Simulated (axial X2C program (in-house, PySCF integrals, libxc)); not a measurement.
# A two-component session on NhS: EOM-EA-CCSD levels

Aim: EOM-EA-CCSD levels of NhS, with spin–orbit coupling in the Hamiltonian from the start.

The runs use an in-house X2C program for linear molecules on PySCF integrals; two-component X2C with atomic mean-field terms, Nh dyall-acv3z, S dyall-av3z.

All values are calculated.

## (1) Input

The input, task.json:

```json
{
 "zs": [
  113,
  16
 ],
 "q": 0,
 "bas": [
  "dyall-acv3z",
  "dyall-av3z"
 ],
 "r0": 2.3,
 "eom": "ea",
 "thr": -2.0,
 "nmax": 92,
 "grid": [
  1,
  0.96,
  1.045,
  0.92,
  1.09,
  1.15
 ]
}
```

Keys: zs atomic numbers; q charge; bas basis sets; r0 starting distance in Å; eom kind of EOM run; thr threshold in hartree for freezing inner shells (an s shell follows its p shell); nmax most natural virtual spinors; grid distances as factors.

Started as:

```bash
> python soeom_b.py task.json out
```

Nuclei are Gaussian, cores are contracted, and the Gaunt term is on.

## (2) EOM-EA-CCSD at 2.492 Å

Reference: the closed shell NhS⁺; 18 electrons correlated, 90 virtual spinors; roots sought by Ω: 1/2: 5, 3/2: 4, 5/2: 2, 7/2: 1.

Output:

```text
two-component X2C + atomic mean field  HF
basis functions 260  fitting functions 1307  grid points 5082
iter        total energy     max residual
   1     -48818.636623231     2.05e+00
   2     -48818.693300635     1.58e-02
   3     -48818.694869439     1.97e-03
   4     -48818.695263061     1.44e-03
   5     -48818.695412140     1.10e-03
   6     -48818.695517891     7.74e-04
   7     -48818.695578128     5.36e-04
   8     -48818.695617523     3.69e-04
   9     -48818.695646307     2.56e-04
  10     -48818.695672409     1.33e-04
  11     -48818.695683002     2.45e-05
  12     -48818.695683376     5.21e-06
  13     -48818.695683381     9.76e-07
  14     -48818.695683382     3.39e-07
converged
one-electron -66209.42674191  Coulomb 17815.77249991  exact exchange -744.45226301  xc functional 0.00000000  nuclear repulsion 383.92953344  atomic mean-field constant -64.51871182
correlated 18  virtual 282  natural virtual 90  E(MP2) -0.581841625  MP2 remainder -0.111679804
iter   CCSD correlation   residual
   1     -0.448525168   1.85e-01
   2     -0.466116724   1.01e-01
   3     -0.472587153   7.06e-02
   4     -0.474196809   4.28e-02
   5     -0.475338221   2.38e-02
   6     -0.475702904   1.14e-02
   7     -0.475801225   7.14e-03
   8     -0.476004489   5.69e-03
   9     -0.475930526   4.16e-03
  10     -0.476038779   2.52e-03
  11     -0.476016531   1.94e-03
  12     -0.476047558   1.60e-03
  13     -0.476064087   1.23e-03
  14     -0.476073264   8.57e-04
  15     -0.476089104   4.67e-04
  16     -0.476097806   2.17e-04
  17     -0.476100032   1.22e-04
  18     -0.476103965   7.71e-05
  19     -0.476105658   4.62e-05
  20     -0.476107504   2.59e-05
  21     -0.476107932   1.22e-05
  22     -0.476108268   6.82e-06
  23     -0.476108341   4.63e-06
  24     -0.476108372   3.20e-06
  25     -0.476108388   2.16e-06
(T) -0.016673426  T1 0.0159  D1 0.0335  max T2 0.281
EOM-EA-CCSD roots
2*Omega      energy/Eh   energy/eV  one-particle weight
    1      -0.31643592     -8.6107      0.907
    1      -0.22214420     -6.0449      0.914
    1      -0.16394687     -4.4612      0.013
    1      -0.12582276     -3.4238      0.005
    1      -0.11844721     -3.2231      0.216
    3      -0.20577212     -5.5993      0.004
    3      -0.14366408     -3.9093      0.939
    3      -0.12535285     -3.4110      0.003
    3      -0.10518234     -2.8622      0.004
    5      -0.10427748     -2.8375      0.000
    5      -0.06230150     -1.6953      0.000
    7      -0.04413332     -1.2009      0.000
```

T1 in the output is the amplitude norm over the root of the electron number; divide by √2 for the Lee–Taylor value.

```
  Ω  binding energy (eV)  above lowest (cm⁻¹)                        spinor  weight
1/2                8.611                    0  52% S pπ, 27% S pσ, 9% Nh pσ    0.91
1/2                6.045                20690            67% Nh pπ, 8% S dπ    0.91
3/2                3.909                37920   79% Nh pπ, 9% S dπ, 7% S pπ    0.94
```

Run time: 63 s. Hardware: 1 thread of Arm Neoverse N1, shared host; peak memory 1.3 GiB.

## (3) EOM-EA-CCSD at 2.392 Å

```
  Ω  binding energy (eV)  above lowest (cm⁻¹)                         spinor  weight
1/2                8.736                    0  46% S pπ, 29% S pσ, 12% Nh pσ    0.92
1/2                5.962                22370             65% Nh pπ, 9% S dπ    0.91
3/2                3.911                38910   77% Nh pπ, 10% S dπ, 8% S pπ    0.95
```

It took 64 s on 1 thread of Arm Neoverse N1, shared host; peak memory 1.3 GiB.

## (4) EOM-EA-CCSD at 2.604 Å

```
  Ω  binding energy (eV)  above lowest (cm⁻¹)                        spinor  weight
1/2                8.410                    0  59% S pπ, 24% S pσ, 7% Nh pσ    0.90
1/2                6.108                18570  68% Nh pπ, 9% Nh pσ, 6% S dπ    0.93
3/2                3.910                36300   81% Nh pπ, 8% S dπ, 7% S pπ    0.91
```

Wall time 64 s (1 thread of Arm Neoverse N1, shared host); peak memory 1.3 GiB.

## (5) EOM-EA-CCSD at 2.293 Å

```
  Ω  binding energy (eV)  above lowest (cm⁻¹)                         spinor  weight
1/2                8.788                    0  40% S pπ, 29% S pσ, 15% Nh pσ    0.93
1/2                5.839                23780   62% Nh pπ, 11% S dπ, 7% S pπ    0.92
3/2                3.911                39340   75% Nh pπ, 11% S dπ, 8% S pπ    0.96
```

Run time: 58 s. Hardware: 1 thread of Arm Neoverse N1, shared host; peak memory 1.3 GiB.

## (6) EOM-EA-CCSD at 2.716 Å

```
  Ω  binding energy (eV)  above lowest (cm⁻¹)                       spinor  weight
1/2                8.178                    0           65% S pπ, 21% S pσ    0.89
1/2                6.159                16290         68% Nh pπ, 12% Nh pσ    0.94
3/2                3.918                34360  83% Nh pπ, 8% S dπ, 7% S pπ    0.78
```

Wall time 62 s (1 thread of Arm Neoverse N1, shared host); peak memory 1.3 GiB.

## (7) EOM-EA-CCSD at 2.866 Å

```
  Ω  binding energy (eV)  above lowest (cm⁻¹)                spinor  weight
1/2                7.858                    0    71% S pπ, 17% S pσ    0.88
1/2                6.229                13130  67% Nh pπ, 16% Nh pσ    0.95
```

Wall time 65 s (1 thread of Arm Neoverse N1, shared host); peak memory 1.3 GiB.

## (8) Curves of the states

Energies in eV from the lowest point of the lowest state; states are followed by energy order within each Ω.

```
R (Å)  (1)Ω=1/2  (2)Ω=1/2
2.293    0.1873    3.1357
2.392    0.0458    2.8199
2.492    0.0000    2.5658
2.604    0.0253    2.3278
2.716    0.1088    2.1284
2.866    0.2860    1.9144
```

Constants where the minimum is well bracketed (masses 286.000 and 31.972 u):

```
   state  Te (cm⁻¹)  Re (Å)  ωe (cm⁻¹)
(1)Ω=1/2          0   2.507      241.3
```

## (9) Results

| quantity | value |
| --- | --- |
| lowest root at 2.492 Å | Ω = 1/2, 8.611 eV |
| next root led by one particle | Ω = 1/2, about 20690 cm⁻¹ higher |
| T1 of the reference | 0.011 |
| lowest state, Re and ωe | 2.507 Å, 241.3 cm⁻¹ |

The added electron is bound by 8.61 eV in a spinor of 52% S pπ, 27% S pσ, 9% Nh pσ. Errors of 0.1 to 0.3 eV are usual at this size, and roots led by higher excitations are left out, so the list is incomplete, and low states of that kind can be missing. T1 or the largest double amplitude of the reference is raised, which lowers the reliability.
